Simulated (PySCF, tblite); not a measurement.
**C₄H₁₂GeO₂Si: geometry, infrared bands and NMR shifts**

What infrared bands and NMR shifts should C₄H₁₂GeO₂Si (`CC(=O)[C@H](C)[GeH2][O][SiH3]`) show?

Computed with tblite 0.8.0 and PySCF 2.14.0, with density-fitted response routines of our own, on a single molecule in the gas phase. Atoms count from 0, in the outputs and in this text.

**1. The molecule as given**

20 atoms, charge 0, multiplicity 1; geometry from: force field or distance geometry start.

Bonds of the start (Å): C0–C1 1.47, C1–O2 1.24, C1–C3 1.49, C3–C4 1.53, C3–Ge5 1.93, Ge5–O6 1.79, O6–Si7 1.74, C0–H8 1.10, C0–H9 1.12, C0–H10 1.13, C3–H11 1.10, C4–H12 1.13, C4–H13 1.12, C4–H14 1.12, Ge5–H15 1.57, Ge5–H16 1.55, Si7–H17 1.48, Si7–H18 1.45, Si7–H19 1.47.

**2. Relaxing the molecule with GFN2-xTB**

What the job is given:

```
{"job": {"kind": "relax", "xc": "GFN2-xTB", "basis": "xTB"}, "charge": 0, "multiplicity": 1}
C     -3.074200     0.615600     0.008700
C     -1.619800     0.761800     0.112400
O     -1.143200     1.572600     0.917700
C     -0.697100    -0.068400    -0.714200
C     -1.009600    -1.514700    -0.327100
Ge     1.084100     0.474800    -0.224800
O      2.381500    -0.371000    -1.116600
Si     3.823200    -0.035200    -0.196200
H     -3.372300    -0.044800    -0.817700
H     -3.440600     0.217600     0.988600
H     -3.568300     1.628600    -0.092300
H     -0.934500     0.090800    -1.776000
H     -2.056500    -1.752700    -0.683300
H     -0.320300    -2.238400    -0.821700
H     -1.009700    -1.661300     0.784600
H      1.288100     0.136000     1.291900
H      1.224800     1.995200    -0.494800
H      3.524200    -0.577700     1.152200
H      4.998700    -0.645500    -0.775500
H      3.916600     1.427700    -0.038400
```

Command:

```console
$ OMP_NUM_THREADS=1 python probes_run.py task.json out
```

One launch serves the whole session: the jobs run in the order shown.

Log:

```text
step      E/eV     max force
  0    -721.23681    2.710
  1    -721.48397    2.712
  2    -721.61350    0.899
  3    -721.65496    0.537
  4    -721.70208    0.458
  5    -721.72973    0.543
  6    -721.76855    0.451
  7    -721.79904    0.448
  8    -721.82838    0.327
  9    -721.85296    0.429
 10    -721.87806    0.389
 11    -721.90061    0.402
 12    -721.92162    0.373
 13    -721.94112    0.285
 14    -721.95856    0.386
 15    -721.97631    0.373
 16    -721.99570    0.320
 17    -722.00926    0.230
 18    -722.01770    0.290
 19    -722.02677    0.313
 20    -722.03429    0.218
 21    -722.04049    0.201
 22    -722.04707    0.180
 23    -722.05531    0.257
 24    -722.06588    0.309
 25    -722.07761    0.269
 26    -722.08693    0.218
 27    -722.09254    0.150
 28    -722.09679    0.212
 29    -722.10126    0.229
 30    -722.10642    0.149
 31    -722.11182    0.193
 32    -722.11681    0.204
 33    -722.12398    0.270
 34    -722.12984    0.232
 35    -722.13507    0.150
 36    -722.14028    0.165
 37    -722.14691    0.258
 38    -722.15484    0.317
 39    -722.16106    0.236
 40    -722.16390    0.312
 41    -722.16840    0.122
 42    -722.17206    0.152
 43    -722.17623    0.122
 44    -722.17917    0.106
 45    -722.18122    0.097
 46    -722.18260    0.094
 47    -722.18409    0.093
 48    -722.18578    0.105
 49    -722.18749    0.091
 50    -722.18903    0.088
 51    -722.19043    0.080
 52    -722.19187    0.090
 53    -722.19363    0.098
 54    -722.19580    0.097
 55    -722.19814    0.102
 56    -722.20030    0.109
 57    -722.20210    0.106
 58    -722.20381    0.100
 59    -722.20547    0.118
 60    -722.20776    0.116
 61    -722.20932    0.098
 62    -722.21154    0.098
 63    -722.21331    0.101
 64    -722.21491    0.078
 65    -722.21615    0.073
 66    -722.21716    0.065
 67    -722.21784    0.049
 68    -722.21821    0.052
 69    -722.21854    0.070
 70    -722.21884    0.052
 71    -722.21935    0.044
 72    -722.21959    0.047
 73    -722.21991    0.031
 74    -722.22007    0.029
 75    -722.22025    0.031
 76    -722.22046    0.040
 77    -722.22076    0.042
 78    -722.22113    0.033
 79    -722.22148    0.031
 80    -722.22176    0.034
 81    -722.22196    0.032
 82    -722.22211    0.028
 83    -722.22227    0.029
 84    -722.22248    0.034
 85    -722.22270    0.046
 86    -722.22291    0.042
 87    -722.22306    0.023
 88    -722.22315    0.016
 89    -722.22321    0.017
 90    -722.22326    0.021
 91    -722.22331    0.022
 92    -722.22337    0.016
 93    -722.22341    0.013
 94    -722.22343    0.012
 95    -722.22346    0.011
 96    -722.22348    0.011
 97    -722.22349    0.006
```

Relaxation path: (not every step is listed)

```tsv
step	energy from step 0 (eV)	largest force (eV/Å)
0	0.0000	2.7100
1	-0.2472	2.7115
2	-0.3767	0.8987
3	-0.4181	0.5368
4	-0.4653	0.4581
5	-0.4929	0.5430
6	-0.5317	0.4508
7	-0.5622	0.4482
8	-0.5916	0.3267
16	-0.7589	0.3204
24	-0.8291	0.3085
32	-0.8800	0.2043
40	-0.9271	0.3119
48	-0.9490	0.1053
56	-0.9635	0.1086
64	-0.9781	0.0778
72	-0.9828	0.0466
80	-0.9850	0.0339
88	-0.9863	0.0161
92	-0.9866	0.0164
93	-0.9866	0.0135
94	-0.9866	0.0121
95	-0.9867	0.0106
96	-0.9867	0.0112
97	-0.9867	0.0064
```

Close pairs (by a distance rule), those that changed most:

```tsv
bond	before (Å)	after (Å)	change (Å)
Ge5–Si7	2.786	3.302	+0.516
O6–Si7	1.743	1.614	-0.129
C3–Ge5	1.925	2.010	+0.085
Ge5–H15	1.567	1.506	-0.061
Ge5–H16	1.551	1.506	-0.045
C0–H10	1.132	1.087	-0.045
C4–H12	1.131	1.089	-0.042
C0–C1	1.465	1.500	+0.035
```

The final coordinates are the input of the step that follows.

**3. Infrared spectrum with GFN2-xTB**

What the job is given:

```
{"job": {"kind": "ir", "xc": "GFN2-xTB", "basis": "xTB"}, "charge": 0, "multiplicity": 1}
C     -3.218892     0.411157    -0.227940
C     -1.823366     0.903948     0.017224
O     -1.590454     1.938443     0.605455
C     -0.673184     0.084865    -0.482178
C     -0.790117    -1.414308    -0.232166
Ge     0.901676     0.972762     0.396931
O      2.271244    -0.015695    -0.072850
Si     3.817001    -0.375860    -0.368033
H     -3.326415     0.050196    -1.247566
H     -3.418686    -0.418454     0.448419
H     -3.936969     1.203307    -0.031386
H     -0.603407     0.254265    -1.563089
H     -1.601128    -1.858524    -0.807638
H      0.143465    -1.894972    -0.520292
H     -0.959172    -1.611472     0.825340
H      0.879620     0.894756     1.901028
H      1.236316     2.355461    -0.096959
H      4.314036    -1.119165     0.789979
H      3.783375    -1.199677    -1.577739
H      4.589908     0.849645    -0.578968
```

Log:

```text
mode    cm-1     km/mol
  1     -35.4      1.08
  2     -12.5      0.68
  3      24.3      0.65
  4      38.4      0.33
  5      81.7     10.04
  6     117.0     11.06
  7     133.1      0.36
  8     165.6     16.92
  9     197.3      1.33
 10     223.4      1.29
 11     257.5      0.98
 12     316.1     13.68
 13     368.6     70.90
 14     426.8     48.52
 15     522.2     25.19
 16     553.7      4.09
 17     608.7     43.68
 18     621.6     61.38
 19     630.0     63.86
 20     656.5     26.28
 21     687.5    435.28
 22     772.3    100.83
 23     779.5    163.44
 24     787.0    383.06
 25     811.3     88.10
 26     828.9    327.13
 27     939.9     24.13
 28     973.8    131.53
 29     977.9    412.03
 30     992.0      7.03
 31    1057.6     26.39
 32    1107.9     12.48
 33    1120.9      9.84
 34    1212.1     76.22
 35    1264.7     83.09
 36    1364.0     42.21
 37    1404.0      3.55
 38    1445.9     16.12
 39    1453.4      9.56
 40    1493.1      2.86
 41    1494.9      5.88
 42    1721.2    248.20
 43    1908.3    214.40
 44    1969.7    493.95
 45    2222.7    420.51
 46    2230.4    410.70
 47    2250.4    109.73
 48    2895.5     18.32
 49    3008.0     47.04
 50    3015.2     20.99
 51    3019.7      8.58
 52    3022.8     10.93
 53    3039.5      6.18
 54    3052.4     11.36
```

The strongest bands and the atoms that carry them (share of the mass-weighted mode):

```tsv
cm⁻¹	km/mol	atoms
688	435.3	H16 54 %, H15 37 %
787	383.1	H19 36 %, H17 23 %, H16 17 %, H15 16 %
829	327.1	H18 30 %, H17 27 %, H19 25 %
978	412.0	O6 61 %, Si7 18 %
1721	248.2	C1 61 %, O2 37 %
1970	493.9	H15 49 %, H16 49 %
2223	420.5	H19 70 %, H18 21 %
2230	410.7	H18 52 %, H17 39 %
```

**4. NMR shieldings: PBE0/pcSseg-1**

Settings changed since step 3:

```diff
@@ -1,2 +1,2 @@
-{"job": {"kind": "ir", "xc": "GFN2-xTB", "basis": "xTB"}, "charge": 0, "multiplicity": 1}
+{"job": {"kind": "nmr", "xc": "PBE0", "basis": "pcSseg-1"}, "charge": 0, "multiplicity": 1}
 C     -3.218892     0.411157    -0.227940
```

With the program's defaults for keys left out, this is: GIAO PBE0/pcSseg-1 NMR shielding, non-relativistic, gas phase.

Log:

```text
coarse grid: 74576 points
cycle   1  E = -2675.3679578080  dE =  2.322e-01  |g| = 1.390e+00  |ddm| = 4.083e+00
cycle   2  E = -2674.7429674266  dE =  6.250e-01  |g| = 2.260e+00  |ddm| = 2.851e+00
cycle   3  E = -2675.6077299534  dE = -8.648e-01  |g| = 3.866e-01  |ddm| = 2.274e+00
cycle   4  E = -2675.6322951446  dE = -2.457e-02  |g| = 1.179e-01  |ddm| = 3.430e-01
cycle   5  E = -2675.6340224027  dE = -1.727e-03  |g| = 5.527e-02  |ddm| = 1.248e-01
cycle   6  E = -2675.6345745480  dE = -5.521e-04  |g| = 7.895e-03  |ddm| = 4.610e-02
cycle   7  E = -2675.6345838166  dE = -9.269e-06  |g| = 2.231e-03  |ddm| = 7.133e-03
final grid: 156680 points
cycle   8  E = -2675.6346341766  dE =  9.162e-07  |g| = 3.096e-03  |ddm| = 5.812e-03
cycle   9  E = -2675.6346308983  dE =  3.278e-06  |g| = 5.053e-03  |ddm| = 7.099e-03
cycle  10  E = -2675.6346362504  dE = -5.352e-06  |g| = 7.940e-04  |ddm| = 4.524e-03
cycle  11  E = -2675.6346363713  dE = -1.208e-07  |g| = 9.029e-05  |ddm| = 5.781e-04
cycle  12  E = -2675.6346363728  dE = -1.502e-09  |g| = 2.032e-05  |ddm| = 9.212e-05
cycle  13  E = -2675.6346363728  dE = -6.821e-11  |g| = 5.825e-06  |ddm| = 1.771e-05
converged SCF energy = -2675.6346363728

GIAO shielding tensors (ppm)
atom      isotropic    diamagn.    paramagn.     s11        s22        s33       span
  0 C      157.717     251.094     -93.377    137.495    146.537    189.119     51.624
  1 C      -35.790     253.598    -289.388   -109.199    -97.078     98.907    208.106
  2 O     -328.631     404.122    -732.753   -852.257   -409.271    275.634   1127.891
  3 C      137.204     257.688    -120.484    105.341    125.916    180.354     75.013
  4 C      173.345     249.262     -75.917    164.169    171.895    183.973     19.804
  5 Ge    1388.182    2756.454   -1368.272   1314.662   1367.610   1482.274    167.612
  6 O      342.938     408.333     -65.395    247.517    384.700    396.597    149.080
  7 Si     391.616     881.191    -489.574    349.974    351.627    473.249    123.275
  8 H       29.346      29.545      -0.199     25.620     29.534     32.883      7.264
  9 H       29.377      29.079       0.298     25.503     29.532     33.097      7.594
 10 H       29.571      26.890       2.681     25.936     27.603     35.174      9.238
 11 H       29.051      34.832      -5.782     25.952     29.404     31.796      5.844
 12 H       30.037      31.677      -1.640     25.724     27.975     36.413     10.689
 13 H       29.878      32.283      -2.405     23.881     30.198     35.556     11.675
 14 H       30.627      32.686      -2.059     26.879     28.737     36.264      9.385
 15 H       26.634      30.497      -3.863     20.010     22.760     37.134     17.123
 16 H       26.239      30.311      -4.072     19.035     22.561     37.121     18.086
 17 H       26.557      29.302      -2.745     22.969     24.605     32.097      9.128
 18 H       26.548      30.009      -3.461     22.511     25.084     32.050      9.539
 19 H       26.579      28.897      -2.318     23.042     24.762     31.934      8.892
```

Wall time 64 s (1 thread of Arm Neoverse V1, shared host); peak memory 0.97 GiB.

Shifts follow as δ = σ(reference) − σ, with reference shieldings (ppm) from runs at the same level and on the same kind of geometry: 1H TMS 31.72, 13C TMS 186.9, 29Si TMS 349.2, 17O H2O 336.1, 73Ge GeMe4 1331. The references are single molecules in the gas phase, so shifts against H2O, NH3, PH3, H3PO4 or CFCl3 are not on the usual liquid scales and can be off by tens of ppm. Atoms listed in one row are averaged.

```tsv
atoms	environment	σ (ppm)	δ (ppm)
C1	ketone carbonyl carbon	-35.8	222.7
C3	sp3 CH bonded to Ge, α to a carbonyl	137.2	49.7
C0	methyl carbon α to a carbonyl	157.7	29.2
C4	methyl carbon	173.3	13.6
H16	hydrogen on a germanium bonded to C, O	26.24	5.48
H17, H18, H19	hydrogen on a silicon bonded to O	26.56	5.16
H15	hydrogen on a germanium bonded to C, O	26.63	5.08
H11	hydrogen on an sp3 CH bonded to Ge, α to a carbonyl	29.05	2.67
H8, H9, H10	hydrogen on a methyl carbon α to a carbonyl	29.43	2.29
H12, H13, H14	hydrogen on a methyl carbon	30.18	1.54
O2	ketone oxygen	-328.6	664.7
O6	oxygen bonded to Ge, Si	342.9	-6.9
Ge5	germanium bonded to C, O, 2 H	1388	-57
Si7	silicon bonded to O, 3 H	391.6	-42.5
```

Charges from the same density, by scheme (e):

```tsv
atoms	Mulliken	IAO	Hirshfeld	ESP fit
C0	-0.23	-0.47	-0.12	-0.57
C1	0.24	0.40	0.17	0.61
O2	-0.38	-0.41	-0.21	-0.50
C3	-0.66	-0.39	-0.11	-0.08
C4	-0.21	-0.42	-0.12	-0.30
Ge5	0.83	0.87	0.41	0.42
O6	-0.87	-0.88	-0.34	-0.45
Si7	0.75	0.89	0.37	0.62
```

Mayer bond orders: C0–C1 1.03, C1–O2 1.94, C1–C3 0.89, C3–C4 1.01, C3–Ge5 0.85, Ge5–O6 0.67, O6–Si7 1.00.

**5. What came out**

| quantity | value |
| --- | --- |
| strongest single infrared mode (GFN2-xTB) | 1970 cm⁻¹, 494 km/mol |
| zero-point energy (GFN2-xTB) | 89.0 kcal/mol |
| 13C shifts against TMS (PBE0/pcSseg-1) | 222.7, 49.7, 29.2, 13.6 ppm |
| 1H shifts against TMS (PBE0/pcSseg-1, means over atoms taken as alike) | 5.48, 5.16, 5.08, 2.67, 2.29, 1.54 ppm |
| 17O shifts against H2O (PBE0/pcSseg-1) | 664.7, -6.9 ppm |
| 73Ge shifts against GeMe4 (PBE0/pcSseg-1) | -57 ppm |
| 29Si shifts against TMS (PBE0/pcSseg-1) | -42.5 ppm |

**Reading.** Over 97 steps the energy fell by 0.987 eV; of the close pairs, Ge5–Si7 changed most, 2.786 to 3.302 Å. The lowest mode is imaginary (35i cm⁻¹), so the xTB geometry is not a minimum. The strongest single mode, at 1970 cm⁻¹, moves mainly H15 and H16. Unscaled tight-binding wavenumbers are off by several per cent, some by more. Its intensities can rank the bands wrongly. The most deshielded carbon is C1 (ketone carbonyl carbon), at 222.7 ppm: the double bond to the heteroatom, with no lone-pair donor beside it, deshields it most. At PBE0/pcSseg-1: The largest span, 1128 ppm, is at O2, where the paramagnetic term is -733 ppm. Spin-orbit coupling is left out, which matters for shieldings and couplings at and beside the heavy atoms.
